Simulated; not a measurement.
# C2H4AlF: rigid scan of one bond length

Wanted for C2H4AlF: a rigid scan of one bond length. SMILES: FC=[CH][AlH2].

Computed with an electronic-structure code, driven from Python. Level of theory: PBE0/def2-SVP.

### Step 1. Starting point

Bond lengths: F1–C2 1.312 Å, C2–C3 1.324 Å, C3–Al4 1.992 Å, C2–H5 1.104 Å, C3–H6 1.089 Å, Al4–H7 1.577 Å, Al4–H8 1.592 Å. Angles: F1–C2–C3 119.2°, F1–C2–H5 120.0°, C3–C2–H5 120.8°, C2–C3–Al4 120.8°, C2–C3–H6 119.7°, Al4–C3–H6 119.2°, C3–Al4–H7 120.4°, C3–Al4–H8 118.9°, H7–Al4–H8 120.4°.

The script holds or builds the structure itself.

### Step 2. The script

Input file c2h4alf_scan.py:

```python
from dataclasses import dataclass
import warnings

import dft as az
import matplotlib.pyplot as plt
import numpy as np


@dataclass
class RunConfig:
    basis_set: str = "def2-SVP"
    xc: str = "PBE0"


opts = RunConfig()

warnings.simplefilter("ignore", az.DeckWarning)

geometry_ang = [
    ("F", [-0.457, 2.5416, 0.2343]),
    ("C", [-0.1622, 1.3594, -0.2536]),
    ("C", [-0.2563, 0.2964, 0.5296]),
    ("Al", [0.3444, -1.4934, -0.1059]),
    ("H", [0.172, 1.2616, -1.3009]),
    ("H", [-0.5538, 0.4184, 1.5703]),
    ("H", [0.7876, -1.7002, -1.6051]),
    ("H", [0.2175, -2.7409, 0.8755]),
]
c2h4alf = az.Crystal.molecule()
for symbol, xyz in geometry_ang:
    c2h4alf = c2h4alf.atom(symbol, xyz)

symbols = [site.symbol for site in c2h4alf.cartesian_sites]
start = np.array([site.position_ang for site in c2h4alf.cartesian_sites])
axis = (start[6] - start[3]) / np.linalg.norm(start[6] - start[3])
moving = [6]
lengths, energies = [1.34, 1.45, 1.58, 1.73, 1.97, 2.37, 2.84, 3.47], []
for length in lengths:
    xyz = start.copy()
    xyz[moving] += (length - np.linalg.norm(start[6] - start[3])) * axis
    point = az.Crystal.molecule()
    for symbol, place in zip(symbols, xyz):
        point = point.atom(symbol, place.tolist())
    setup = (
        point.calculation()
        .basis(gaussian=opts.basis_set)
        .functional(opts.xc)
    )
    data = setup.run(threads=1, pin="off").report
    energies.append(data["free_energy_ev"])
    print(f"r = {length:6.3f} A  E = {energies[-1]:.5f} eV  <S^2> = {abs(data['mean_field']['state']['spin_squared']):.3f}")

print("energy above the lowest point (eV):", [round(e - min(energies), 3) for e in energies])
plt.figure(figsize=(4.5, 3))
plt.plot(lengths, np.array(energies) - min(energies), "o-")
plt.xlabel("bond length (A)")
plt.ylabel("E - E(min) (eV)")
plt.tight_layout()
plt.savefig("scan.png", dpi=100)
```

### Step 3. The input behind the calls

The package turns the script's settings into the engine's input (first run):

```yaml
crystal:
  periodic: [false, false, false]
  atoms:
    - { symbol: F, position_ang: [-0.457, 2.5416, 0.2343] }
    - { symbol: C, position_ang: [-0.1622, 1.3594, -0.2536] }
    - { symbol: C, position_ang: [-0.2563, 0.2964, 0.5296] }
    - { symbol: Al, position_ang: [0.3444, -1.4934, -0.1059] }
    - { symbol: H, position_ang: [0.172, 1.2616, -1.3009] }
    - { symbol: H, position_ang: [-0.5538, 0.4184, 1.5703] }
    - { symbol: H, position_ang: [0.7210038205405435, -1.6691257899092609, -1.3798270030559179] }
    - { symbol: H, position_ang: [0.2175, -2.7409, 0.8755] }
basis:
  gaussian:
    orbitals: def2-SVP
hamiltonian:
  xc: pbe0
```

### Step 4. Launch

On the command line:

```sh
$ python c2h4alf_scan.py
```

Log:

```text
r =  1.340 A  E = -11436.88323 eV  <S^2> = 0.000
r =  1.450 A  E = -11437.31818 eV  <S^2> = 0.000
r =  1.580 A  E = -11437.47866 eV  <S^2> = 0.000
r =  1.730 A  E = -11437.37201 eV  <S^2> = 0.000
r =  1.970 A  E = -11436.87509 eV  <S^2> = 0.000
r =  2.370 A  E = -11435.78721 eV  <S^2> = 0.000
r =  2.840 A  E = -11434.61699 eV  <S^2> = 0.000
r =  3.470 A  E = -11433.46347 eV  <S^2> = 0.000
energy above the lowest point (eV): [0.595, 0.16, 0.0, 0.107, 0.604, 1.691, 2.862, 4.015]
```

Wall time 18 s (1 thread of Intel Xeon Platinum 8259CL at 2.50GHz (Skylake/Cascade Lake), shared host); peak memory 0.26 GiB.

### Step 5. What changed from run to run

The engine's inputs for some of the other runs:

Run 2, against run 1:

```diff
@@ -10 +10 @@
-    - { symbol: H, position_ang: [0.7210038205405435, -1.6691257899092609, -1.3798270030559179] }
+    - { symbol: H, position_ang: [0.7519190595401403, -1.6835510413197226, -1.484403100321702] }
```

Run 3, against run 1:

```diff
@@ -10 +10 @@
-    - { symbol: H, position_ang: [0.7210038205405435, -1.6691257899092609, -1.3798270030559179] }
+    - { symbol: H, position_ang: [0.7884552510851184, -1.7005990657139045, -1.6079930334539927] }
```

Run 8, against run 1:

```diff
@@ -10 +10 @@
-    - { symbol: H, position_ang: [0.7210038205405435, -1.6691257899092609, -1.3798270030559179] }
+    - { symbol: H, position_ang: [1.3196352666236462, -1.9484511126754738, -3.404800522838832] }
```

### Step 6. The runs side by side

One row for each of the 8 runs:

| run | distance (Å) | energy from run 3 (eV) | SCF cycles | CPU time (s) |
| --- | --- | --- | --- | --- |
| 1 | 1.34 | 0.5954 | 15 | 1.9 |
| 2 | 1.45 | 0.1605 | 15 | 2 |
| 3 | 1.58 | 0.0000 | 15 | 2.2 |
| 4 | 1.73 | 0.1066 | 15 | 1.9 |
| 5 | 1.97 | 0.6036 | 15 | 1.9 |
| 6 | 2.37 | 1.6915 | 16 | 2.1 |
| 7 | 2.84 | 2.8617 | 17 | 2.4 |
| 8 | 3.47 | 4.0152 | 18 | 1.9 |

### Step 7. Results

```
                  quantity     value
             runs compared         8
           range of energy  4.015 eV
lowest point, distance (Å)      1.58
```

What this shows: The curve has its lowest point inside the range, at 1.58. The ends stand 0.595 and 4.02 eV above it. The rest of the molecule is held rigid at a force-field or estimated start geometry, and the basis set is modest; single-reference methods fail as a bond breaks. The orbitals are restricted, so S² is zero by construction. Toward dissociation an unrestricted state can lie under the restricted one, by tenths of an eV for polar bonds under a functional and by 1 to 2 eV or more for others.
